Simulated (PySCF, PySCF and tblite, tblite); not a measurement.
# C₇H₇NO: a scan of ring puckering, part 3 of 4

PySCF and tblite. Atoms count from 0. The steps go on from the part before.

## 15. Shieldings, coordinate held at 28.4: PBE0/pcSseg-1 in cyclohexane

Job settings and geometry (Å):

```
{"job": {"kind": "nmr", "xc": "PBE0", "basis": "pcSseg-1", "solvent": "cyclohexane", "every": 1, "pop": false}, "charge": 0, "multiplicity": 1}
C      1.038599    -1.331795     1.341122
C      0.498592    -0.616935     0.383469
C     -0.155379    -0.871049    -0.941427
C     -1.084951     0.312646    -0.570818
C     -2.204740    -0.078161     0.231806
N     -3.092918    -0.396265     0.877800
C      0.094228     0.865624     0.268977
C      1.093922     1.655379    -0.510818
O      1.066326     1.837501    -1.694969
H      1.147103    -2.398524     1.245787
H      1.367395    -0.888968     2.265254
H     -0.617840    -1.845011    -1.098518
H      0.481774    -0.613730    -1.783264
H     -1.414967     0.949505    -1.397959
H     -0.137701     1.369615     1.210570
H      1.909020     2.057285     0.120997
```

Log:

```text
coarse grid: 14096 points
cycle   1  E = -400.1294081018  dE =  1.591e+00  |g| = 8.309e-01  |ddm| = 3.845e+00
cycle   2  E = -399.6741019805  dE =  4.553e-01  |g| = 1.728e+00  |ddm| = 2.264e+00
cycle   3  E = -400.2693578773  dE = -5.953e-01  |g| = 1.368e-01  |ddm| = 1.685e+00
cycle   4  E = -400.2731011484  dE = -3.743e-03  |g| = 7.044e-02  |ddm| = 1.909e-01
cycle   5  E = -400.2740427248  dE = -9.416e-04  |g| = 3.481e-02  |ddm| = 8.172e-02
cycle   6  E = -400.2742800911  dE = -2.374e-04  |g| = 7.124e-03  |ddm| = 2.748e-02
cycle   7  E = -400.2742899285  dE = -9.837e-06  |g| = 2.603e-03  |ddm| = 6.367e-03
final grid: 138264 points
cycle   8  E = -400.3398340917  dE = -2.152e-05  |g| = 1.405e-02  |ddm| = 4.059e-02
cycle   9  E = -400.3397338665  dE =  1.002e-04  |g| = 2.675e-02  |ddm| = 3.332e-02
cycle  10  E = -400.3398741526  dE = -1.403e-04  |g| = 2.195e-03  |ddm| = 2.167e-02
cycle  11  E = -400.3398752044  dE = -1.052e-06  |g| = 3.252e-04  |ddm| = 1.938e-03
cycle  12  E = -400.3398752174  dE = -1.304e-08  |g| = 2.159e-04  |ddm| = 3.561e-04
cycle  13  E = -400.3398752266  dE = -9.135e-09  |g| = 7.087e-05  |ddm| = 1.892e-04
cycle  14  E = -400.3398752275  dE = -9.642e-10  |g| = 2.354e-05  |ddm| = 7.029e-05
converged SCF energy = -400.3398752275

GIAO shielding tensors (ppm)
atom      isotropic    diamagn.    paramagn.     s11        s22        s33       span
  0 C       74.147     254.275    -180.128    -30.246     88.681    164.004    194.251
  1 C       39.884     262.724    -222.840    -68.541     48.537    139.656    208.197
  2 C      146.593     246.823    -100.230    124.045    148.603    167.133     43.088
  3 C      164.974     251.906     -86.932    155.644    165.164    174.115     18.471
  4 C       58.072     259.630    -201.558    -60.958    -55.567    290.741    351.699
  5 N      -24.045     341.343    -365.388   -195.341   -180.348    303.554    498.895
  6 C      120.481     251.897    -131.416     89.021    124.077    148.345     59.323
  7 C      -14.508     246.237    -260.744   -106.327    -34.150     96.954    203.281
  8 O     -314.841     400.455    -715.297   -900.846   -425.392    381.714   1282.560
  9 H       26.182      30.115      -3.934     23.260     25.016     30.270      7.010
 10 H       26.115      31.047      -4.932     22.998     25.170     30.176      7.178
 11 H       29.086      30.499      -1.413     25.841     26.613     34.805      8.964
 12 H       28.504      30.020      -1.516     25.028     27.993     32.491      7.463
 13 H       28.330      29.568      -1.238     22.872     27.805     34.313     11.441
 14 H       27.847      32.781      -4.934     24.453     26.744     32.345      7.892
 15 H       21.719      27.399      -5.680     19.530     20.516     25.113      5.583
```

Run time: 27 s. Hardware: 1 thread of Arm Neoverse V1, shared host; peak memory 1 GiB.

This run: HOMO -7.62 eV, LUMO -1.33 eV; dipole 3.39 D.

## 16. Couplings, coordinate held at -34.7: B3LYP/6-31G*+pcJ-1

Job settings and geometry (Å):

```
{"job": {"kind": "j", "xc": "B3LYP", "basis": {"default": "6-31G*", "H": "pcJ-1"}, "nuclei": ["H"], "every": 2, "pop": false}, "charge": 0, "multiplicity": 1}
C      1.885554    -1.127651     0.367658
C      0.632667    -0.745691     0.339742
C     -0.677664    -1.316430    -0.111272
C     -0.880415     0.094343    -0.719565
C     -2.233288     0.553242    -0.868632
N     -3.319884     0.901613    -0.945231
C     -0.104544     0.618365     0.514361
C      0.735570     1.839828     0.346365
O      0.991599     2.356073    -0.705184
H      2.161104    -2.134309     0.100270
H      2.684491    -0.459125     0.637215
H     -1.368039    -1.507987     0.705442
H     -0.657875    -2.167311    -0.792849
H     -0.314189     0.250734    -1.636792
H     -0.696573     0.642250     1.425380
H      1.153723     2.226111     1.297366
```

Log:

```text
coarse grid: 14096 points
cycle   1  E = -400.7220802309  dE =  1.564e+00  |g| = 9.148e-01  |ddm| = 4.068e+00
cycle   2  E = -399.9643749323  dE =  7.577e-01  |g| = 2.096e+00  |ddm| = 2.934e+00
cycle   3  E = -400.8987086254  dE = -9.343e-01  |g| = 1.779e-01  |ddm| = 2.237e+00
cycle   4  E = -400.9054681149  dE = -6.759e-03  |g| = 8.810e-02  |ddm| = 2.661e-01
cycle   5  E = -400.9069901451  dE = -1.522e-03  |g| = 4.578e-02  |ddm| = 1.172e-01
cycle   6  E = -400.9074194208  dE = -4.293e-04  |g| = 1.144e-02  |ddm| = 4.394e-02
cycle   7  E = -400.9074459389  dE = -2.652e-05  |g| = 3.949e-03  |ddm| = 1.144e-02
cycle   8  E = -400.9074489727  dE = -3.034e-06  |g| = 1.481e-03  |ddm| = 4.090e-03
final grid: 138264 points
cycle   9  E = -400.8371039743  dE = -3.939e-05  |g| = 7.182e-03  |ddm| = 3.896e-02
cycle  10  E = -400.8370835584  dE =  2.042e-05  |g| = 1.215e-02  |ddm| = 1.606e-02
cycle  11  E = -400.8371151026  dE = -3.154e-05  |g| = 3.044e-03  |ddm| = 1.143e-02
cycle  12  E = -400.8371170402  dE = -1.938e-06  |g| = 4.776e-04  |ddm| = 2.796e-03
cycle  13  E = -400.8371170787  dE = -3.854e-08  |g| = 2.640e-04  |ddm| = 5.701e-04
cycle  14  E = -400.8371170927  dE = -1.397e-08  |g| = 7.341e-05  |ddm| = 2.800e-04
cycle  15  E = -400.8371170938  dE = -1.117e-09  |g| = 2.485e-05  |ddm| = 8.295e-05
cycle  16  E = -400.8371170939  dE = -1.370e-10  |g| = 7.818e-06  |ddm| = 2.825e-05
converged SCF energy = -400.8371170939

Indirect spin-spin couplings (Hz)
  i      j    bonds     total        FC       PSO       DSO        SD
  9 H   10 H    2     -3.766    -3.121     2.802    -3.447         -
  9 H   11 H    4     -3.045    -2.691     0.622    -0.975         -
  9 H   12 H    4     -0.714    -0.836    -0.423     0.545         -
  9 H   13 H    5     -0.165    -0.006     0.305    -0.463         -
  9 H   14 H    4     -3.279    -2.739     1.026    -1.566         -
  9 H   15 H    5     -0.338     0.036     0.746    -1.120         -
 10 H   11 H    4     -3.363    -2.789     1.050    -1.624         -
 10 H   12 H    4     -1.972    -1.362     0.992    -1.603         -
 10 H   13 H    5     -0.191    -0.031     0.292    -0.452         -
 10 H   14 H    4     -2.664    -2.353     0.592    -0.902         -
 10 H   15 H    5      0.535     0.277    -0.561     0.819         -
 11 H   12 H    2    -11.781   -11.413     1.908    -2.277         -
 11 H   13 H    3     11.836    12.589     1.888    -2.640         -
 11 H   14 H    4     -0.387    -0.996    -1.099     1.708         -
 12 H   13 H    3      6.385     6.295     0.177    -0.086         -
 12 H   14 H    4     -0.718    -0.133     1.382    -1.967         -
 12 H   15 H    5      0.879     1.286     1.041    -1.448         -
 13 H   14 H    3      9.813    10.541     1.868    -2.595         -
 13 H   15 H    4     -1.007    -0.456     1.051    -1.602         -
 14 H   15 H    3      1.238     1.023    -0.055     0.270         -
```

It took 31 s on 1 thread of Arm Neoverse V1, shared host; peak memory 0.99 GiB.

Key values: HOMO -7.32 eV, LUMO -1.26 eV; dipole 4.59 D.

## 17. Couplings, coordinate held at -7.6: B3LYP/6-31G*+pcJ-1

Job settings and geometry (Å):

```
{"job": {"kind": "j", "xc": "B3LYP", "basis": {"default": "6-31G*", "H": "pcJ-1"}, "nuclei": ["H"], "every": 2, "pop": false}, "charge": 0, "multiplicity": 1}
C      1.676953    -1.199314     0.894417
C      0.588859    -0.688915     0.361158
C     -0.482129    -1.218783    -0.550655
C     -1.022163     0.224574    -0.703535
C     -2.410000     0.398740    -0.392474
N     -3.511196     0.517418    -0.106836
C     -0.034836     0.697456     0.393292
C      0.920849     1.776589    -0.016319
O      0.969584     2.275243    -1.104041
H      1.952051    -2.225607     0.719504
H      2.333289    -0.623808     1.523970
H     -1.181420    -1.889188    -0.050380
H     -0.133594    -1.690325    -1.468165
H     -0.791919     0.682870    -1.668493
H     -0.493512     0.941830     1.353446
H      1.631377     2.056707     0.784732
```

Log:

```text
coarse grid: 14096 points
cycle   1  E = -400.7401761338  dE =  1.539e+00  |g| = 9.088e-01  |ddm| = 4.059e+00
cycle   2  E = -400.0233637599  dE =  7.168e-01  |g| = 2.056e+00  |ddm| = 2.788e+00
cycle   3  E = -400.9126563463  dE = -8.893e-01  |g| = 1.867e-01  |ddm| = 2.114e+00
cycle   4  E = -400.9204318522  dE = -7.776e-03  |g| = 8.456e-02  |ddm| = 2.803e-01
cycle   5  E = -400.9218417231  dE = -1.410e-03  |g| = 4.365e-02  |ddm| = 1.139e-01
cycle   6  E = -400.9222339812  dE = -3.923e-04  |g| = 1.141e-02  |ddm| = 4.167e-02
cycle   7  E = -400.9222606593  dE = -2.668e-05  |g| = 3.809e-03  |ddm| = 1.100e-02
cycle   8  E = -400.9222634428  dE = -2.784e-06  |g| = 1.432e-03  |ddm| = 3.782e-03
final grid: 138264 points
cycle   9  E = -400.8520104212  dE = -3.347e-05  |g| = 7.332e-03  |ddm| = 2.999e-02
cycle  10  E = -400.8519876190  dE =  2.280e-05  |g| = 1.263e-02  |ddm| = 1.706e-02
cycle  11  E = -400.8520222026  dE = -3.458e-05  |g| = 3.082e-03  |ddm| = 1.212e-02
cycle  12  E = -400.8520242064  dE = -2.004e-06  |g| = 4.518e-04  |ddm| = 2.680e-03
cycle  13  E = -400.8520242410  dE = -3.463e-08  |g| = 2.491e-04  |ddm| = 5.379e-04
cycle  14  E = -400.8520242532  dE = -1.214e-08  |g| = 7.008e-05  |ddm| = 2.554e-04
cycle  15  E = -400.8520242542  dE = -1.049e-09  |g| = 2.228e-05  |ddm| = 7.847e-05
cycle  16  E = -400.8520242543  dE = -1.112e-10  |g| = 7.098e-06  |ddm| = 2.505e-05
converged SCF energy = -400.8520242543

Indirect spin-spin couplings (Hz)
  i      j    bonds     total        FC       PSO       DSO        SD
  9 H   10 H    2     -3.498    -2.843     2.802    -3.457         -
  9 H   11 H    4     -3.529    -3.433     0.086    -0.182         -
  9 H   12 H    4     -2.575    -2.598    -0.194     0.217         -
  9 H   13 H    5     -0.161     0.174     0.749    -1.084         -
  9 H   14 H    4     -4.625    -4.090     0.973    -1.508         -
  9 H   15 H    5     -0.334    -0.014     0.638    -0.958         -
 10 H   11 H    4     -4.453    -3.886     0.973    -1.540         -
 10 H   12 H    4     -3.703    -3.110     0.980    -1.573         -
 10 H   13 H    5     -0.247     0.118     0.797    -1.162         -
 10 H   14 H    4     -3.565    -3.530     0.022    -0.057         -
 10 H   15 H    5      0.657     0.187    -1.025     1.495         -
 11 H   12 H    2    -18.924   -18.615     1.888    -2.197         -
 11 H   13 H    3      8.322     8.937     1.605    -2.220         -
 11 H   14 H    4     -2.260    -2.134     0.335    -0.462         -
 11 H   15 H    5     -0.474    -0.093     0.982    -1.364         -
 12 H   13 H    3     11.424    11.140    -0.135     0.419         -
 12 H   14 H    4     -5.282    -4.603     1.520    -2.200         -
 12 H   15 H    5      0.738     1.107     0.862    -1.231         -
 13 H   14 H    3      6.890     7.464     1.576    -2.150         -
 13 H   15 H    4     -0.619    -0.041     1.051    -1.628         -
 14 H   15 H    3      1.697     1.511     0.081     0.105         -
```

It took 31 s on 1 thread of Arm Neoverse V1, shared host; peak memory 0.99 GiB.

This run: HOMO -7.28 eV, LUMO -1.20 eV; dipole 4.10 D.

## 18. Couplings, coordinate held at 22: B3LYP/6-31G*+pcJ-1

Job settings and geometry (Å):

```
{"job": {"kind": "j", "xc": "B3LYP", "basis": {"default": "6-31G*", "H": "pcJ-1"}, "nuclei": ["H"], "every": 2, "pop": false}, "charge": 0, "multiplicity": 1}
C      1.170448    -1.304634     1.291323
C      0.513369    -0.619509     0.384195
C     -0.214410    -0.930431    -0.891312
C     -1.087645     0.316404    -0.600808
C     -2.278571     0.010149     0.133544
N     -3.221286    -0.243739     0.728926
C      0.059618     0.837272     0.300830
C      1.072913     1.661217    -0.431687
O      1.051219     1.906194    -1.604017
H      1.324903    -2.364928     1.186773
H      1.560133    -0.841021     2.181331
H     -0.721785    -1.892083    -0.953144
H      0.404769    -0.779036    -1.773229
H     -1.324434     0.951365    -1.459340
H     -0.205338     1.312474     1.248035
H      1.894354     2.010648     0.222297
```

Log:

```text
coarse grid: 14096 points
cycle   1  E = -400.7377580877  dE =  1.560e+00  |g| = 9.078e-01  |ddm| = 4.057e+00
cycle   2  E = -400.0272054341  dE =  7.106e-01  |g| = 2.050e+00  |ddm| = 2.765e+00
cycle   3  E = -400.9088301720  dE = -8.816e-01  |g| = 1.904e-01  |ddm| = 2.099e+00
cycle   4  E = -400.9168211942  dE = -7.991e-03  |g| = 8.806e-02  |ddm| = 2.907e-01
cycle   5  E = -400.9182874202  dE = -1.466e-03  |g| = 4.679e-02  |ddm| = 1.160e-01
cycle   6  E = -400.9187365229  dE = -4.491e-04  |g| = 1.134e-02  |ddm| = 4.313e-02
cycle   7  E = -400.9187630635  dE = -2.654e-05  |g| = 3.762e-03  |ddm| = 1.093e-02
cycle   8  E = -400.9187658606  dE = -2.797e-06  |g| = 1.334e-03  |ddm| = 3.679e-03
final grid: 138264 points
cycle   9  E = -400.8484600583  dE = -3.740e-05  |g| = 6.829e-03  |ddm| = 3.110e-02
cycle  10  E = -400.8484424050  dE =  1.765e-05  |g| = 1.134e-02  |ddm| = 1.597e-02
cycle  11  E = -400.8484702231  dE = -2.782e-05  |g| = 2.988e-03  |ddm| = 1.127e-02
cycle  12  E = -400.8484720895  dE = -1.866e-06  |g| = 4.338e-04  |ddm| = 2.605e-03
cycle  13  E = -400.8484721196  dE = -3.008e-08  |g| = 2.607e-04  |ddm| = 5.354e-04
cycle  14  E = -400.8484721330  dE = -1.346e-08  |g| = 6.757e-05  |ddm| = 2.587e-04
cycle  15  E = -400.8484721340  dE = -9.607e-10  |g| = 2.177e-05  |ddm| = 7.363e-05
converged SCF energy = -400.8484721340

Indirect spin-spin couplings (Hz)
  i      j    bonds     total        FC       PSO       DSO        SD
  9 H   10 H    2     -3.425    -2.755     2.814    -3.484         -
  9 H   11 H    4     -1.470    -1.573    -0.380     0.484         -
  9 H   12 H    4     -3.575    -3.336     0.388    -0.627         -
  9 H   13 H    5     -0.777    -0.334     1.008    -1.450         -
  9 H   14 H    4     -2.941    -2.384     0.945    -1.502         -
  9 H   15 H    5     -0.481    -0.184     0.591    -0.888         -
 10 H   11 H    4     -2.636    -2.034     0.977    -1.578         -
 10 H   12 H    4     -4.226    -3.660     1.008    -1.574         -
 10 H   13 H    5     -0.814    -0.361     1.020    -1.473         -
 10 H   14 H    4     -1.775    -1.976    -0.517     0.718         -
 11 H   12 H    2    -15.635   -15.312     1.840    -2.164         -
 11 H   13 H    3      1.158     1.567     1.111    -1.521         -
 11 H   14 H    4      4.361     4.917     1.313    -1.869         -
 11 H   15 H    5     -0.846    -0.364     1.123    -1.605         -
 12 H   13 H    3      9.885     9.600    -0.166     0.451         -
 12 H   14 H    4     -3.483    -2.801     1.496    -2.178         -
 12 H   15 H    5     -0.258     0.050     0.582    -0.890         -
 13 H   14 H    3      1.136     1.510     1.108    -1.482         -
 13 H   15 H    4     -0.750    -0.198     1.063    -1.616         -
 14 H   15 H    3      1.591     1.384     0.025     0.181         -
```

Wall time 31 s (1 thread of Arm Neoverse V1, shared host); peak memory 0.99 GiB.

In short: HOMO -7.23 eV, LUMO -1.37 eV; dipole 3.12 D.

## 19. Couplings, coordinate held at -22: B3LYP/6-31G*+pcJ-1

Job settings and geometry (Å):

```
{"job": {"kind": "j", "xc": "B3LYP", "basis": {"default": "6-31G*", "H": "pcJ-1"}, "nuclei": ["H"], "every": 2, "pop": false}, "charge": 0, "multiplicity": 1}
C      1.823224    -1.159504     0.623731
C      0.617320    -0.720147     0.346132
C     -0.596991    -1.297002    -0.324462
C     -0.958165     0.153595    -0.727142
C     -2.345693     0.509180    -0.658592
N     -3.454702     0.769938    -0.556857
C     -0.066082     0.645101     0.442963
C      0.820984     1.821165     0.182731
O      0.949508     2.361520    -0.878822
H      2.103774    -2.177211     0.410005
H      2.578864    -0.530930     1.061955
H     -1.309635    -1.709655     0.389064
H     -0.433822    -2.011783    -1.129824
H     -0.532002     0.451029    -1.686827
H     -0.608149     0.760315     1.382526
H      1.400033     2.141509     1.071430
```

Log:

```text
coarse grid: 14096 points
cycle   1  E = -400.7357696472  dE =  1.545e+00  |g| = 9.116e-01  |ddm| = 4.076e+00
cycle   2  E = -400.0030760377  dE =  7.327e-01  |g| = 2.072e+00  |ddm| = 2.847e+00
cycle   3  E = -400.9103486975  dE = -9.073e-01  |g| = 1.821e-01  |ddm| = 2.160e+00
cycle   4  E = -400.9175857517  dE = -7.237e-03  |g| = 8.641e-02  |ddm| = 2.726e-01
cycle   5  E = -400.9190460415  dE = -1.460e-03  |g| = 4.521e-02  |ddm| = 1.164e-01
cycle   6  E = -400.9194671694  dE = -4.211e-04  |g| = 1.133e-02  |ddm| = 4.319e-02
cycle   7  E = -400.9194932353  dE = -2.607e-05  |g| = 3.895e-03  |ddm| = 1.118e-02
cycle   8  E = -400.9194961671  dE = -2.932e-06  |g| = 1.462e-03  |ddm| = 3.943e-03
final grid: 138264 points
cycle   9  E = -400.8491779601  dE = -3.595e-05  |g| = 6.999e-03  |ddm| = 3.243e-02
cycle  10  E = -400.8491585747  dE =  1.939e-05  |g| = 1.183e-02  |ddm| = 1.621e-02
cycle  11  E = -400.8491886637  dE = -3.009e-05  |g| = 2.958e-03  |ddm| = 1.129e-02
cycle  12  E = -400.8491904936  dE = -1.830e-06  |g| = 4.469e-04  |ddm| = 2.650e-03
cycle  13  E = -400.8491905272  dE = -3.356e-08  |g| = 2.490e-04  |ddm| = 5.371e-04
cycle  14  E = -400.8491905394  dE = -1.222e-08  |g| = 7.313e-05  |ddm| = 2.622e-04
cycle  15  E = -400.8491905405  dE = -1.147e-09  |g| = 2.193e-05  |ddm| = 8.077e-05
cycle  16  E = -400.8491905406  dE = -1.079e-10  |g| = 7.275e-06  |ddm| = 2.540e-05
converged SCF energy = -400.8491905406

Indirect spin-spin couplings (Hz)
  i      j    bonds     total        FC       PSO       DSO        SD
  9 H   10 H    2     -3.446    -2.798     2.801    -3.449         -
  9 H   11 H    4     -3.595    -3.360     0.384    -0.619         -
  9 H   12 H    4     -1.444    -1.542    -0.370     0.468         -
  9 H   14 H    4     -4.271    -3.739     0.996    -1.528         -
  9 H   15 H    5     -0.300     0.048     0.692    -1.041         -
 10 H   11 H    4     -4.241    -3.675     1.007    -1.573         -
 10 H   12 H    4     -2.662    -2.057     0.979    -1.584         -
 10 H   14 H    4     -3.416    -3.227     0.357    -0.547         -
 10 H   15 H    5      0.708     0.287    -0.913     1.334         -
 11 H   12 H    2    -15.588   -15.251     1.898    -2.234         -
 11 H   13 H    3     11.072    11.773     1.788    -2.488         -
 11 H   14 H    4     -2.270    -2.518    -0.404     0.652         -
 11 H   15 H    5     -0.191     0.106     0.842    -1.139         -
 12 H   13 H    3      8.952     8.766     0.029     0.158         -
 12 H   14 H    4     -3.113    -2.477     1.453    -2.089         -
 12 H   15 H    5      0.845     1.244     0.987    -1.386         -
 13 H   14 H    3      9.114     9.781     1.762    -2.430         -
 13 H   15 H    4     -0.844    -0.289     1.037    -1.592         -
 14 H   15 H    3      1.457     1.261     0.021     0.175         -
```

It took 31 s on 1 thread of Arm Neoverse V1, shared host; peak memory 0.99 GiB.

Key values: HOMO -7.31 eV, LUMO -1.22 eV; dipole 4.44 D.

[end of part 3 of 4]
